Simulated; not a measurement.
# Na2N: candidate structures, part 2 of 3

2 trial structures of Na2N are relaxed, then compared.

DFT PBE, scalar-relativistic, plane waves, PAW.

## 4. The relaxation (candidate A)

input.yaml

```yaml
crystal:
  lattice:
    - [-2.9114987683, 2.9114987683, 2.880487004]
    - [2.9114987683, -2.9114987683, 2.880487004]
    - [2.9114987683, 2.9114987683, -2.880487004]
  atoms:
    - { symbol: Na, position: [0.727470695, 0.227470695, 0.95494139] }
    - { symbol: Na, position: [0.227470695, 0.272529305, 0.5] }
    - { symbol: Na, position: [0.272529305, 0.772529305, 0.04505861] }
    - { symbol: Na, position: [0.772529305, 0.727470695, 0.5] }
    - { symbol: "N", position: [0.25, 0.25, 0.0], spin: 0.27 }
    - { symbol: "N", position: [0.75, 0.75, 0.0], spin: 0.27 }
basis:
  ecutwfc: 420
kpoints:
  mp_grid: { grid: [10, 10, 10] }
hamiltonian:
  xc: pbe
scf:
  occupations: { method: gaussian, width: 0.1 }
output:
  forces: true
  stress: true
  eigenvalues: true
  populations: true
magnetization:
  spin_polarized: true
relax:
  adjacent_minimum: "off"
  f_tol: 0.01
  max_steps: 80
  cell: { stress_tol: 0.05 }
```

Command:

```bash
> dft run input.yaml --threads 1 --pin off --max-ram 2560MiB --backend cpu --events-out ev --progress --plain --runs-dir out
```

The log of the run, cut to the lines that bear on the results:

```text
Warning: RAYON_NUM_THREADS=1 ignored (pool sized by the plan → 1); use --threads N
[...]
Pseudopotentials: kind: paw
Pseudopotential: Na, paw, valence charge 9, recommended cutoff 420 eV (normal), Na.paw
Pseudopotential: N, paw, valence charge 5, recommended cutoff 420 eV (normal), N.paw
Functional definition: PBE
[...]
Crystal: 6 atoms, lattice volume = 97.670 Å³
[...]
    - { symbol: Na, position: [0.7722736687349518, 0.7277263312650484, 0.5] }
    - { symbol: N, position: [0.25, 0.25, -1.8619313603875348e-20] }
    - { symbol: N, position: [0.7500000000000001, 0.7500000000000001, -1.8619313603875505e-20] }
--- Löwdin populations: 6 sites ---
  site symbol       q [e]    m [muB]
     0     Na      8.3800    -0.0203
     1     Na      8.3800    -0.0203
     2     Na      8.3800    -0.0203
     3     Na      8.3800    -0.0203
     4      N      6.1240     0.3294
     5      N      6.1240     0.3294
  spilling = 0.005044 (of n_electrons = 46.000000)
```

Run time: 1.7 min. Hardware: 1 thread of Arm Neoverse V2, shared host; peak memory 0.64 GiB.

Relaxation path:

```
step  energy from step 1 (eV/cell)  largest force component (eV/Å)  pressure (GPa)  volume (Å³)
   1                        0.0000                          0.0019            0.06        97.67
   2                       -0.0011                          0.0013            0.00        97.79
   3                       -0.0013                          0.0013            0.00        97.79
```

Step 1 is the start. Step 3 repeats the geometry before it on a plane-wave basis chosen anew for that cell, so its energy need not be comparable with the rows above.

Lengths and angles in the start's conventional setting:

|  | before | after | change |
| --- | --- | --- | --- |
| a (Å) | 5.823 | 5.842 | +0.3 % |
| b (Å) | 5.823 | 5.842 | +0.3 % |
| c (Å) | 5.761 | 5.731 | -0.5 % |
| volume (Å³/atom) | 16.28 | 16.30 | +0.1 % |
| shortest distance (Å) | 2.519 | 2.520 | 0.0 % |
| space group (0.01 Å) | I4/mcm | I4/mcm | same |

Forces and stress were held to the start's 16 operations: a distortion of lower symmetry was not tested.

Site by site:

```
atom  moment in the atom's sphere (μB)  Löwdin electrons
 Na1                              0.00              8.38
 Na2                              0.00              8.38
 Na3                              0.00              8.38
 Na4                              0.00              8.38
  N5                              0.28              6.12
  N6                              0.28              6.12
```

The Löwdin counts miss 0.23 of the 46 electrons, which the atomic orbitals do not span, so they are no charges.

## 5. Candidate B: ThSi2 type (I4_1/amd, No. 141)

It takes space group I4_1/amd (No. 141, tetragonal). The conventional cell has a = 3.836 Å, b = 3.836 Å, c = 13.337 Å, α = 90.00°, β = 90.00°, γ = 90.00°. Na (site symmetry 2mm) has 3 Na at 2.21 to 2.23 Å and 6 N at 2.93 Å as nearest neighbours. N (site symmetry -4m2) is surrounded by 12 Na at 2.93 Å.

```
Na N
1.0
    -1.91794    1.91794    6.66864
     1.91794   -1.91794    6.66864
     1.91794    1.91794   -6.66864
Na N
4 2
Direct
  0.41650 0.41650 0.00000
  0.16650 0.66650 0.50000
  0.33350 0.83350 0.50000
  0.58350 0.58350 0.00000
  0.00000 0.00000 0.00000
  0.75000 0.25000 0.50000
```

## 6. Probe: one point at the start (candidate B)

input.yaml

```yaml
crystal:
  lattice:
    - [-1.9179416372, 1.9179416372, 6.6686356584]
    - [1.9179416372, -1.9179416372, 6.6686356584]
    - [1.9179416372, 1.9179416372, -6.6686356584]
  atoms:
    - { symbol: Na, position: [0.4165, 0.4165, 0.0] }
    - { symbol: Na, position: [0.1665, 0.6665, 0.5] }
    - { symbol: Na, position: [0.3335, 0.8335, 0.5] }
    - { symbol: Na, position: [0.5835, 0.5835, 0.0] }
    - { symbol: "N", position: [0.0, 0.0, 0.0] }
    - { symbol: "N", position: [0.75, 0.25, 0.5] }
basis:
  ecutwfc: 420
kpoints:
  mp_grid: { grid: [6, 6, 6] }
hamiltonian:
  xc: pbe
scf:
  occupations: { method: gaussian, width: 0.1 }
  lower_state_search: "off"
output:
  forces: true
  stress: true
  eigenvalues: true
```

Command:

```bash
> dft run input.yaml --threads 1 --pin off --max-ram 2560MiB --backend cpu --events-out ev --progress --plain --runs-dir out
```

The log of the run, cut to the lines that bear on the results:

```text
[...]
SCF converged after 8 iterations
Free energy (F): -6705.989940 eV
[...]
E sigma→0 (E₀):  -6705.969320 eV
Entropy (-TS):   -0.041239 eV (-6.873 meV/atom)
Fermi energy:    3.887269 eV
[...]
--- Forces (eV/Å), atoms counted from 1 ---
  atom   1  Na     0.00000000     0.00000000     0.06868679
  atom   2  Na     0.00000000     0.00000000     0.06868679
  atom   3  Na     0.00000000     0.00000000    -0.06868679
  atom   4  Na     0.00000000     0.00000000    -0.06868679
  atom   5  N      0.00000000    -0.00000000     0.00000000
  atom   6  N      0.00000000    -0.00000000     0.00000000
[...]
--- Stress (GPa, compression-positive) ---
       -7.424309       0.000000       0.000000
        0.000000      -7.424309      -0.000000
        0.000000      -0.000000       8.113524
  P = ⅓ Tr σ = -2.2450 GPa (-22.450 kbar)
--- Band table (eV; the first three rows and the last of 30) ---
[...]
```

Wall time 4.5 s (1 thread of Arm Neoverse V2, shared host); peak memory 0.34 GiB.

Read-out: pressure -2.2 GPa, largest force 0.07 eV/Å, gap on this mesh none (metal). By this gap the next run takes a mesh of 14×14×14.

(Part 2 of 3 ends here.)
